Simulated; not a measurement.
# Y3Si2F: a trial structure relaxed, part 3 of 3

Aim: relax a trial structure of Y3Si2F and see where it ends.

DFT PBE, scalar-relativistic, plane waves, PAW. Earlier steps stand in the parts before.

**5. Full relaxation**

The end of the coarse run is made exact in the group found at a tolerance of 0.06 Å and reduced to its primitive cell.

Input file input.yaml:

```yaml
crystal:
  lattice:
    - [7.4593594607, 0.0, 0.0]
    - [-3.7296797304, 6.459994789, 0.0]
    - [0.0, 0.0, 3.7703925546]
  atoms:
    - { symbol: "Y", position: [0.5, 0.0, 0.5] }
    - { symbol: "Y", position: [0.5, 0.5, 0.5] }
    - { symbol: "Y", position: [0.0, 0.5, 0.5] }
    - { symbol: Si, position: [0.3333333333, 0.6666666667, 0.0] }
    - { symbol: Si, position: [0.6666666667, 0.3333333333, 0.0] }
    - { symbol: F, position: [0.0, 0.0, 0.0] }
basis:
  ecutwfc: 420
kpoints:
  mp_grid: { grid: [6, 6, 10] }
hamiltonian:
  xc: pbe
scf:
  occupations: { method: gaussian, width: 0.01 }
output:
  forces: true
  stress: true
  eigenvalues: true
  write_density: true
  write_potential: true
  elf: true
  volumetric_format: npy
relax:
  adjacent_minimum: "off"
  f_tol: 0.01
  max_steps: 80
  cell: { stress_tol: 0.05 }
```

On the command line:

```console
$ dft run input.yaml --threads 1 --pin off --max-ram 2048MiB --backend cpu --events-out ev --progress --plain --runs-dir out
```

What it wrote:

```text
Warning: RAYON_NUM_THREADS=1 ignored (pool sized by the plan → 1); use --threads N
Engine: dft, aarch64-unknown-linux-gnu
Pseudopotentials: kind: paw
Pseudopotential: Y, paw, valence charge 11, recommended cutoff 420 eV (normal), Y.paw
Pseudopotential: Si, paw, valence charge 4, recommended cutoff 420 eV (normal), Si.paw
Pseudopotential: F, paw, valence charge 7, recommended cutoff 420 eV (normal), F.paw
Functional definition: PBE
  parameter kappa = 0.804
  parameter beta = 0.06672455060314922
  exchange = pbe_x(kappa = kappa, mu = beta*pi^2/3)
  correlation = pbe_c(beta = beta)
Crystal: 6 atoms, lattice volume = 181.686 Å³
Basis set: ecut = 420 eV, 3553 PW (Γ), exchange–correlation on 100×100×54 points (8 copies of the dense FFT grid, shifted against one another)
Bands: 30, of which v1, the nominal top of the filled ones, is band 24 counted from 1 (23 counted from 0)
Symmetry: 24 space group operations
Space group: P6/mmm (ITA 191), of the structure as read, at distance tolerance 5.7e-5 Å
k-points: 42 of 360
Non-local potential: Y, projectors of the file, l = 0: 3, l = 1: 2, l = 2: 2, l = 3: 1
Non-local potential: Si, projectors of the file, l = 0: 2, l = 1: 2, l = 2: 2
Non-local potential: F, projectors of the file, l = 0: 2, l = 1: 2, l = 2: 1
PAW form: soft (Blöchl's): semilocal exchange-correlation on the pseudo side does not see the compensation charge
PAW one-centre angular grid: Y, 590 points (default); XC on 64 Gauss nodes
PAW one-centre angular grid: Si, 110 points (default); XC on 64 Gauss nodes
PAW one-centre angular grid: F, 110 points (default); XC on 64 Gauss nodes
Initial density: superposition of atomic densities (neutral atoms: chi_scale 0, normalization atom), corrected by the library's trained network
Initial wavefunctions: pseudopotential atomic-orbital guess
Functional: x = pbe(κ = 0.804, μ = 0.2195149727645171), c = pbe(β = 0.06672455060314922)
SCF iter   1: F=—  HF=-13626.623221 eV  |F-HF|=—  |Δ(HF+E_count)|=         —  Δρ=3.25e-3  dr2=1.59e-2  ethr=1.77e-3  ⟨swp⟩=6.9  Hψ=5475  notcnv=0
preconditioner: auto → Resta (q_TF=auto, 2.185 Å⁻¹)  ε∞=12.4  [insulator: Δε(μ)=0.191 eV  Ē_g=3.827 eV  σ=0.010 eV  W_gap=1.00  n_scr=32 (ndim 8)  ℏωp=12.9 eV  f_vac=0.079  D(μ)=0.00/eV (n_scr^D=0)  ε∞_Penn≈12.4]
SCF iter   2: F=—  HF=-13626.628126 eV  |F-HF|=—  |Δ(HF+E_count)|=   4.90e-3  Δρ=1.97e-3  dr2=6.07e-3  ethr=3.30e-5  ⟨swp⟩=2.1  Hψ=2211  notcnv=0  defer=61
SCF iter   3: F=—  HF=-13626.633237 eV  |F-HF|=—  |Δ(HF+E_count)|=   5.11e-3  Δρ=2.32e-3  dr2=7.73e-3  ethr=1.26e-5  ⟨swp⟩=3.0  Hψ=1990  notcnv=0  defer=62
SCF iter   4: F=—  HF=-13626.632304 eV  |F-HF|=—  |Δ(HF+E_count)|=   9.33e-4  Δρ=2.55e-4  dr2=1.48e-4  ethr=1.26e-5  ⟨swp⟩=2.0  Hψ=1882  notcnv=0  defer=62
SCF iter   5: F=—  HF=-13626.632475 eV  |F-HF|=—  |Δ(HF+E_count)|=   1.72e-4  Δρ=7.70e-5  dr2=2.51e-5  ethr=3.09e-7  ⟨swp⟩=2.0  Hψ=1716  notcnv=0  defer=62
SCF iter   6: F=—  HF=-13626.632461 eV  |F-HF|=—  |Δ(HF+E_count)|=   1.42e-5  Δρ=2.48e-5  dr2=4.06e-6  ethr=5.23e-8  ⟨swp⟩=2.0  Hψ=1524  notcnv=0  defer=62
SCF iter   7: F=—  HF=-13626.632463 eV  |F-HF|=—  |Δ(HF+E_count)|=   1.80e-6  Δρ=9.60e-6  dr2=5.52e-7  ethr=8.46e-9  ⟨swp⟩=2.0  Hψ=1472  notcnv=0  defer=62
SCF iter   8: F=-13626.632463 eV  HF=-13626.632463 eV  |F-HF|=2.27e-9  |Δ(HF+E_count)|=   1.08e-8  Δρ=2.57e-6  dr2=3.17e-8  ethr=2.08e-10  ⟨swp⟩=14.3  Hψ=8731  notcnv=0
SCF 1 converged in 8 iterations: F = -13626.632463 eV  dr2 = 3.17e-8
relax step   1: F+E_penalty+E_count = -13626.63246296 eV  Δ(F+E_penalty+E_count) = +0.000e0 eV  max|allowed force component| = 7.324e-18 eV/Å  Δτ_max = 0.0000 Å  P = -0.298 GPa  Ω = 181.686 Å³  (8 SCF iters, dr2 threshold 1.00e-7 eV, accepted)
Crystal: 6 atoms, lattice volume = 179.974 Å³
Basis set: ecut = 420 eV, 3529 PW (Γ), exchange–correlation on 100×100×54 points (8 copies of the dense FFT grid, shifted against one another)
Initial density: handed on by an earlier stage of this run
Initial wavefunctions: those handed on with the density
iter 1 solved again at ethr=3.34e-5 eV; its pass at ethr=3.10e-3 eV (dr2=1.60e-2 eV) is discarded
SCF iter   1: F=—  HF=-13626.637090 eV  |F-HF|=—  |Δ(HF+E_count)|=         —  Δρ=2.32e-3  dr2=1.60e-2  ethr=3.34e-5  ⟨swp⟩=1.4  Hψ=5601  notcnv=0
preconditioner: auto → Resta (q_TF=auto, 2.189 Å⁻¹)  ε∞=12.6  [insulator: Δε(μ)=0.184 eV  Ē_g=3.812 eV  σ=0.010 eV  W_gap=1.00  n_scr=32 (ndim 8)  ℏωp=13.0 eV  f_vac=0.071  D(μ)=0.00/eV (n_scr^D=0)  ε∞_Penn≈12.6]
SCF iter   2: F=—  HF=-13626.635345 eV  |F-HF|=—  |Δ(HF+E_count)|=   1.75e-3  Δρ=2.07e-3  dr2=5.12e-3  ethr=3.33e-5  ⟨swp⟩=2.0  Hψ=1966  notcnv=0
SCF iter   3: F=—  HF=-13626.634463 eV  |F-HF|=—  |Δ(HF+E_count)|=   8.82e-4  Δρ=3.70e-4  dr2=1.50e-3  ethr=1.07e-5  ⟨swp⟩=2.0  Hψ=2018  notcnv=0  defer=3
SCF iter   4: F=—  HF=-13626.633955 eV  |F-HF|=—  |Δ(HF+E_count)|=   5.08e-4  Δρ=1.26e-4  dr2=2.11e-4  ethr=3.13e-6  ⟨swp⟩=2.0  Hψ=1540  notcnv=0  defer=4
SCF iter   5: F=—  HF=-13626.633869 eV  |F-HF|=—  |Δ(HF+E_count)|=   8.61e-5  Δρ=6.63e-5  dr2=1.38e-5  ethr=4.40e-7  ⟨swp⟩=2.0  Hψ=1756  notcnv=0  defer=5
SCF iter   6: F=—  HF=-13626.633880 eV  |F-HF|=—  |Δ(HF+E_count)|=   1.08e-5  Δρ=1.69e-5  dr2=8.69e-7  ethr=2.87e-8  ⟨swp⟩=2.0  Hψ=1728  notcnv=0  defer=5
SCF iter   7: F=-13626.633881 eV  HF=-13626.633881 eV  |F-HF|=8.10e-8  |Δ(HF+E_count)|=   1.44e-6  Δρ=5.01e-6  dr2=7.12e-8  ethr=7.00e-10  ⟨swp⟩=12.6  Hψ=9614  notcnv=0
SCF 2 converged in 7 iterations: F = -13626.633881 eV  dr2 = 7.12e-8
relax step   2: F+E_penalty+E_count = -13626.63388117 eV  Δ(F+E_penalty+E_count) = -1.418e-3 eV  max|allowed force component| = 1.754e-17 eV/Å  Δτ_max = 0.0000 Å  P = +0.182 GPa  Ω = 179.974 Å³  energy of the carried Pulay correction = +8.042e-4 eV  (7 SCF iters, dr2 threshold 3.36e-7 eV, accepted)
Crystal: 6 atoms, lattice volume = 180.559 Å³
iter 1 solved again at ethr=3.38e-6 eV; its pass at ethr=3.10e-3 eV (dr2=1.62e-3 eV) is discarded
SCF iter   1: F=—  HF=-13626.634401 eV  |F-HF|=—  |Δ(HF+E_count)|=         —  Δρ=7.47e-4  dr2=1.67e-3  ethr=3.38e-6  ⟨swp⟩=2.1  Hψ=6354  notcnv=0
preconditioner: auto → Resta (q_TF=auto, 2.188 Å⁻¹)  ε∞=12.4  [insulator: Δε(μ)=0.194 eV  Ē_g=3.840 eV  σ=0.010 eV  W_gap=1.00  n_scr=32 (ndim 8)  ℏωp=13.0 eV  f_vac=0.074  D(μ)=0.00/eV (n_scr^D=0)  ε∞_Penn≈12.4]
SCF iter   2: F=—  HF=-13626.634197 eV  |F-HF|=—  |Δ(HF+E_count)|=   2.04e-4  Δρ=6.31e-4  dr2=4.94e-4  ethr=3.38e-6  ⟨swp⟩=2.0  Hψ=1939  notcnv=0
SCF iter   3: F=—  HF=-13626.634114 eV  |F-HF|=—  |Δ(HF+E_count)|=   8.32e-5  Δρ=1.28e-4  dr2=1.76e-4  ethr=1.03e-6  ⟨swp⟩=2.0  Hψ=1772  notcnv=0
SCF iter   4: F=—  HF=-13626.634012 eV  |F-HF|=—  |Δ(HF+E_count)|=   1.01e-4  Δρ=4.39e-5  dr2=2.52e-5  ethr=3.67e-7  ⟨swp⟩=1.9  Hψ=1406  notcnv=0
SCF iter   5: F=—  HF=-13626.634006 eV  |F-HF|=—  |Δ(HF+E_count)|=   6.38e-6  Δρ=1.86e-5  dr2=1.58e-6  ethr=5.24e-8  ⟨swp⟩=2.0  Hψ=1633  notcnv=0
SCF iter   6: F=-13626.634007 eV  HF=-13626.634007 eV  |F-HF|=2.23e-7  |Δ(HF+E_count)|=   1.12e-6  Δρ=5.81e-6  dr2=1.31e-7  ethr=4.16e-10  ⟨swp⟩=8.0  Hψ=8833  notcnv=0
the search or the solves at the SCF's close seem to have found levels that the self-consistency loop had missed (the run counts 1). By its estimate they hold under 1e-12 electrons; where the run keeps them, the occupations were computed again with them
SCF 3 converged in 6 iterations: F = -13626.634007 eV  dr2 = 1.31e-7
relax step   3: F+E_penalty+E_count = -13626.63400709 eV  Δ(F+E_penalty+E_count) = -1.259e-4 eV  max|allowed force component| = 1.658e-17 eV/Å  Δτ_max = 0.0000 Å  P = +0.002 GPa  Ω = 180.559 Å³  energy of the carried Pulay correction = +5.265e-4 eV  (6 SCF iters, dr2 threshold 1.99e-7 eV, accepted)
Initial wavefunctions: pseudopotential atomic-orbital guess (no wavefunctions were taken with the density)
iter 1 solved again at ethr=4.12e-8 eV; its pass at ethr=3.10e-3 eV (dr2=1.98e-5 eV) is discarded
SCF iter   1: F=—  HF=-13626.633552 eV  |F-HF|=—  |Δ(HF+E_count)|=         —  Δρ=2.47e-5  dr2=3.23e-7  ethr=4.12e-8  ⟨swp⟩=4.0  Hψ=9653  notcnv=0
preconditioner: auto → Resta (q_TF=auto, 2.188 Å⁻¹)  ε∞=12.4  [insulator: Δε(μ)=0.197 eV  Ē_g=3.831 eV  σ=0.010 eV  W_gap=1.00  n_scr=32 (ndim 8)  ℏωp=13.0 eV  f_vac=0.073  D(μ)=0.00/eV (n_scr^D=0)  ε∞_Penn≈12.4]
SCF iter   2: F=—  HF=-13626.633510 eV  |F-HF|=—  |Δ(HF+E_count)|=   4.20e-5  Δρ=1.25e-5  dr2=2.31e-7  ethr=6.73e-10  ⟨swp⟩=2.0  Hψ=1762  notcnv=0
SCF iter   3: F=—  HF=-13626.633510 eV  |F-HF|=—  |Δ(HF+E_count)|=   6.68e-8  Δρ=7.94e-6  dr2=7.16e-8  ethr=4.81e-10  ⟨swp⟩=2.0  Hψ=1703  notcnv=0
SCF iter   4: F=—  HF=-13626.633510 eV  |F-HF|=—  |Δ(HF+E_count)|=   7.69e-8  Δρ=1.90e-6  dr2=1.50e-8  ethr=1.49e-10  ⟨swp⟩=2.0  Hψ=1743  notcnv=0
SCF iter   5: F=—  HF=-13626.633510 eV  |F-HF|=—  |Δ(HF+E_count)|=   2.13e-8  Δρ=7.11e-7  dr2=1.35e-9  ethr=3.13e-11  ⟨swp⟩=2.0  Hψ=1758  notcnv=0
SCF iter   6: F=—  HF=-13626.633510 eV  |F-HF|=—  |Δ(HF+E_count)|=  1.26e-10  Δρ=3.44e-7  dr2=4.14e-10  ethr=2.82e-12  ⟨swp⟩=2.0  Hψ=1386  notcnv=0
SCF iter   7: F=-13626.633510 eV  HF=-13626.633510 eV  |F-HF|=3.64e-12  |Δ(HF+E_count)|=  5.09e-11  Δρ=8.67e-8  dr2=1.32e-11  ethr=1.00e-12  ⟨swp⟩=5.1  Hψ=6452  notcnv=0
SCF 4 converged in 7 iterations: F = -13626.633510 eV  dr2 = 1.32e-11
relax step   4: F+E_penalty+E_count = -13626.63350974 eV  Δ(F+E_penalty+E_count) = +4.973e-4 eV  max|allowed force component| = 1.272e-17 eV/Å  Δτ_max = 0.0000 Å  P = -0.004 GPa  Ω = 180.559 Å³  stress off target by 3.23e-2 GPa  SCF on the basis re-selected at this cell (its energy is not comparable with the rows above)  (7 SCF iters)
basis re-selected at this cell: Δ(F+E_penalty+E_count) = +4.973e-4 eV, ΔP = -0.006 GPa vs the last step (what re-selecting the basis moved, of the pressure what is left beyond the Pulay correction that the steps carried, after the strain that the cell walked since its last selection, with what the two solves' SCF thresholds leave and, on support functions, any second-order correction that the steps lacked; it is no measure of the basis error at this ecutwfc). This SCF's stress stands 3.23e-2 GPa from its target on what of the cell is left free (relax.cell.stress_tol is 5.00e-2 GPa) and its largest allowed force component is 1.27e-17 eV/Å (relax.f_tol is 1.00e-2 eV/Å): within both
SCF converged after 7 iterations
Free energy (F): -13626.633510 eV
Harris-Foulkes:  -13626.633510 eV  (|F-HF|=3.64e-12)
Internal energy: -13626.633510 eV  (E = F + TS)
E sigma→0 (E₀):  -13626.633510 eV
Fermi energy:    5.626238 eV
--- Per-component energies (eV) ---
  E_band       = -498.556718
  E_kinetic    = 1196.923210
  E_local      = -3083.151326  (includes V_loc(G=0)·N_el)
  E_nonlocal   = 275.399706
  E_hartree    = 1066.539352
  E_xc         = -709.373479
  E_vxc        = -791.556957  (∫ρ·V_xc dr)
  E_paw        = -9701.077711  (= ΣΔE_a)
  E_vpaw       = -229.252254  (= ΣTr[D̂ρ^β])
  E_aug_tail   = 0.002050  (compensation charges beyond the density's cutoff)
  E_ewald      = -2671.895312
  E_smearing   = -0.000000  (= −TS)
  E_closure    = 0.000000  (closes the sum)
  Σ components = -13626.633510   (vs F -13626.633510, Δ=0.00e0)
--- Forces (eV/Å), atoms counted from 1 ---
  atom   1  Y      0.00000000    -0.00000000     0.00000000
  atom   2  Y      0.00000000     0.00000000     0.00000000
  atom   3  Y      0.00000000    -0.00000000     0.00000000
  atom   4  Si     0.00000000    -0.00000000     0.00000000
  atom   5  Si    -0.00000000     0.00000000    -0.00000000
  atom   6  F     -0.00000000    -0.00000000     0.00000000
  max |Σ_I F_I| component: 6.94e-18 eV/Å
--- Stress (GPa, compression-positive) ---
        0.010850      -0.000000       0.000000
        0.000000       0.010850      -0.000000
        0.000000      -0.000000      -0.032329
  P = ⅓ Tr σ = -0.0035 GPa (-0.035 kbar)
--- Band table (eV; the first three rows and the last of 42) ---
  k-point 0: bands = ["-37.4183", "-37.3970", "-37.3970", "-17.6863", "-17.6863", "-17.5790", "-17.5002", "-17.2221", "-17.1948", "-17.1948", "-17.1861", "-17.1861", "-14.2377", "-2.4177", "-0.6763", "2.6375", "2.6375", "3.8567", "3.8567", "4.4014", "4.5220", "4.8865", "5.5241", "5.5241", "5.8170", "5.8312", "5.8312", "7.3341", "7.7230", "7.7230"]
  k-point 1: bands = ["-37.4171", "-37.3959", "-37.3959", "-17.6844", "-17.6844", "-17.5776", "-17.4957", "-17.2436", "-17.2051", "-17.2051", "-17.1925", "-17.1925", "-14.2360", "-2.2969", "-0.7299", "2.7915", "2.7915", "3.8513", "3.8513", "4.3324", "4.4883", "4.7147", "5.3029", "5.3029", "5.8372", "5.9114", "5.9114", "7.3230", "7.9680", "7.9680"]
  k-point 2: bands = ["-37.4141", "-37.3930", "-37.3930", "-17.6795", "-17.6795", "-17.5738", "-17.4837", "-17.2992", "-17.2545", "-17.2545", "-17.1867", "-17.1867", "-14.2315", "-1.9480", "-0.8686", "3.2298", "3.2298", "3.8223", "3.8223", "4.0120", "4.1997", "4.4181", "4.8862", "4.8862", "6.0293", "6.1121", "6.1121", "7.5922", "7.9352", "7.9352"]
  k-point 41: bands = ["-37.3957", "-37.3957", "-37.3854", "-17.6572", "-17.6146", "-17.6146", "-17.4113", "-17.4113", "-17.3812", "-17.3149", "-17.3149", "-17.1820", "-14.2200", "-0.8548", "-0.8548", "2.6695", "2.6695", "3.9069", "3.9387", "3.9387", "4.2292", "4.3905", "4.6661", "4.6661", "6.3802", "6.8514", "6.8514", "7.4295", "7.4295", "7.5284"]
--- Relaxed structure (3 steps of the walk, 3 accepted, 1 SCFs on fresh bases) ---
  F+E_penalty+E_count = -13626.63350974 eV   max|allowed force component| = 1.272e-17 eV/Å   (the final SCF, on the basis selected at the relaxed cell)
  cell:  # Å, volume = 180.5594 Å³
    - [7.442803553501889, 2.8803401557254656e-11, -5.509140435248285e-19]
    - [-3.721401776775889, 6.445656952695327, 2.754570217642608e-19]
    - [-2.7846388404558413e-19, 6.4104763386466e-35, 3.7637117914306892]
  atoms:
    - { symbol: Y, position: [0.5000000000000001, -8.359970581784727e-32, 0.5000000000000001] }
    - { symbol: Y, position: [0.5, 0.5, 0.5000000000000001] }
    - { symbol: Y, position: [-5.549244430972999e-17, 0.5000000000000001, 0.5000000000000001] }
    - { symbol: Si, position: [0.3333333333333333, 0.6666666666666667, -3.246488558642461e-35] }
    - { symbol: Si, position: [0.6666666666666669, 0.3333333333333333, 1.2037062152420224e-35] }
    - { symbol: F, position: [-3.3265982208357275e-35, -3.0537807012041436e-35, -4.434058691836975e-38] }
```

Run time: 77 s. Hardware: 1 thread of Arm Neoverse V1, shared host; peak memory 0.51 GiB.

Relaxation path:

| step | E - E(step 1) (eV/cell) | largest force component (eV/Å) | pressure (GPa) | volume (Å³) |
| --- | --- | --- | --- | --- |
| 1 | 0.0000 | 0.0000 | -0.30 | 181.69 |
| 2 | -0.0014 | 0.0000 | 0.18 | 179.97 |
| 3 | -0.0015 | 0.0000 | 0.00 | 180.56 |
| 4 | -0.0010 | 0.0000 | 0.00 | 180.56 |

Step 1 is the start. Step 4 repeats the geometry before it on a plane-wave basis chosen anew for that cell, so its energy need not be comparable with the rows above.

|  | before | after | change |
| --- | --- | --- | --- |
| a (Å) | 7.459 | 7.443 | -0.2 % |
| b (Å) | 7.459 | 7.443 | -0.2 % |
| c (Å) | 3.770 | 3.764 | -0.2 % |
| volume (Å³/atom) | 30.28 | 30.09 | -0.6 % |
| shortest distance (Å) | 2.862 | 2.856 | -0.2 % |
| space group (0.01 Å) | P6/mmm | P6/mmm | same |

The run keeps the 24 symmetry operations of the start, so it could not have lowered the symmetry.

Density in a lattice plane of the grid's cell (edges 7.44 and 7.44 Å, at 0.000 of the third edge), which holds Si and F.

Ten even steps from ' ' (0.02 e/Å³) to '@' (13.93 e/Å³):
```
==..                                        ::++
                                              ..
                                                
                                                
                                                
                                                
                                                
                                                
                                                
                                                
                                                
                                                
                                                
                                                
                                                
                                                
                                                
  ..                                            
==++::                                        ..
@@++..                                      ..++
```
Columns run along the first of these edges and rows up along the second, over one cell in 24 and 20 even steps from the bottom left corner. Atoms in the plane (fractional): Si at (0.33, 0.67), Si at (0.67, 0.33), F at (1.00, 1.00).

ELF in the same plane.

Values, 12 rows by 12 columns:
```
0.80 0.48 0.04 0.18 0.50 0.58 0.58 0.50 0.18 0.04 0.48 0.80
0.30 0.04 0.21 0.70 0.81 0.82 0.81 0.70 0.20 0.04 0.29 0.48
0.03 0.18 0.70 0.81 0.55 0.56 0.82 0.70 0.18 0.03 0.04 0.04
0.15 0.50 0.81 0.55 0.48 0.56 0.81 0.50 0.16 0.18 0.20 0.18
0.25 0.58 0.82 0.56 0.56 0.82 0.58 0.26 0.50 0.70 0.70 0.50
0.27 0.58 0.81 0.82 0.81 0.58 0.27 0.58 0.81 0.82 0.81 0.58
0.25 0.50 0.70 0.70 0.50 0.26 0.58 0.82 0.56 0.56 0.82 0.58
0.15 0.18 0.20 0.18 0.16 0.50 0.81 0.56 0.48 0.55 0.81 0.50
0.03 0.04 0.04 0.03 0.18 0.70 0.82 0.56 0.55 0.81 0.70 0.18
0.30 0.48 0.29 0.04 0.20 0.70 0.81 0.82 0.81 0.70 0.21 0.04
0.80 0.80 0.48 0.04 0.18 0.50 0.58 0.58 0.50 0.18 0.04 0.48
0.42 0.80 0.30 0.03 0.15 0.25 0.27 0.25 0.15 0.03 0.30 0.80
```
Columns run along the first of these edges and rows up along the second, over one cell in 12 and 12 even steps from the bottom left corner. Atoms in the plane (fractional): Si at (0.33, 0.67), Si at (0.67, 0.33), F at (1.00, 1.00).

Both are smooth fields of the valence electrons: close to the nuclei they are not physical.

Maxima of ELF outside the ion cores: 0.83 in the shell around Si, 1.1 Å from Si; 0.83 beside Si, off the lines to its neighbours, 1.1 Å from Si; 0.82 in the shell around F, 0.6 Å from F.

**6. Summary of results**

This closing draws on all 3 parts. Changes of volume or cell count from the first structure of part 1.

| quantity | value |
| --- | --- |
| symmetry at the end (tolerance 0.02 Å) | space group P6/mmm (No. 191) |
| conventional cell | a = 7.443 Å, b = 7.443 Å, c = 3.764 Å, α = 90.00°, β = 90.00°, γ = 120.00° |
| volume | 30.09 Å³/atom |
| energy over the elements (uncorrected; H, N, O, F and Cl as molecules) | -0.57 eV/atom |
| gap on the mesh | 0.20 eV |

**Reading.** The space group P6/mmm (No. 191) is kept, and the volume per atom grows by 72.5 % from the first guess. A negative formation energy is needed for stability but isn't enough; other structures and compounds were not set against it here. No finished test with a distortion of lower symmetry is shown, so the end may be a saddle point. Other magnetic orders were not searched.
